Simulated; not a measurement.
# EuO2 (fluorite): a single-point run

Wanted: a converged single-point run for EuO2 (fluorite), and a check of what comes out. The structure is shown as the input types it.

Computed with an electronic-structure code (DFT PBE, scalar-relativistic, plane waves, PAW, unless a step's input says otherwise).

3 further runs of the same task are left out: 2 that didn't finish, 1 set aside as unsound or not needed. Runs told in other sessions of the task aren't counted.

## 1. The starting structure

Symmetry: Fm-3m, No. 225, cubic system. The conventional cell has a = 5.455 Å, b = 5.455 Å, c = 5.455 Å, α = 90.00°, β = 90.00°, γ = 90.00°. Around Eu (site symmetry m-3m) lie 8 O at 2.36 Å. O (site symmetry -43m) is surrounded by 4 Eu at 2.36 Å.

Coordinates:

```
Eu O
1.0
     0.00000    2.72749    2.72749
     2.72749    0.00000    2.72749
     2.72749    2.72749    0.00000
Eu O
1 2
Direct
  0.00000 0.00000 0.00000
  0.25000 0.25000 0.25000
  0.75000 0.75000 0.75000
```

## 2. The run

Contents of input.yaml:

```yaml
crystal:
  lattice:
    - [0.0, 2.7274857451, 2.7274857451]
    - [2.7274857451, 0.0, 2.7274857451]
    - [2.7274857451, 2.7274857451, 0.0]
  atoms:
    - { symbol: Eu, position: [0.0, 0.0, 0.0], spin: 6.0 }
    - { symbol: O, position: [0.25, 0.25, 0.25] }
    - { symbol: O, position: [0.75, 0.75, 0.75] }
basis:
  ecutwfc: 420
  ecutrho_ratio: 4
kpoints:
  mp_grid: { grid: [10, 10, 10] }
hamiltonian:
  xc: pbe
scf:
  occupations: { method: gaussian, width: 0.05 }
  max_iter: 75
output:
  forces: true
  stress: true
magnetization:
  spin_polarized: true
  initial_magnetization: 40
```

Run with:

```console
> dft run input.yaml --threads 2 --pin off --max-ram 2662MiB --backend cpu --events-out ev --progress --plain --runs-dir out
```

What happens when this is run?

The run converged and reported no error, with warnings (given moment on shells). Its log warns: «where an SCF of this run starts from atoms to list the orders of its open shells, Eu (site 0, from 0) starts with 6.32 μB on its 4f shell ...»

In the input, magnetization.initial_magnetization is 40. A typed moment is only a start; here the run ends at the energy of the run without it (within 1 meV an atom), so the result stands.

No remedy is needed.

Of two timed runs behind this (inputs of 3 atoms), the shorter took 7.3 s of wall time and the longer 9.7 s, on 2 threads of Arm Neoverse V1. Of these: PBE single point, 7.3 s. The hosts were shared, so the times are rough. The program was a development build.
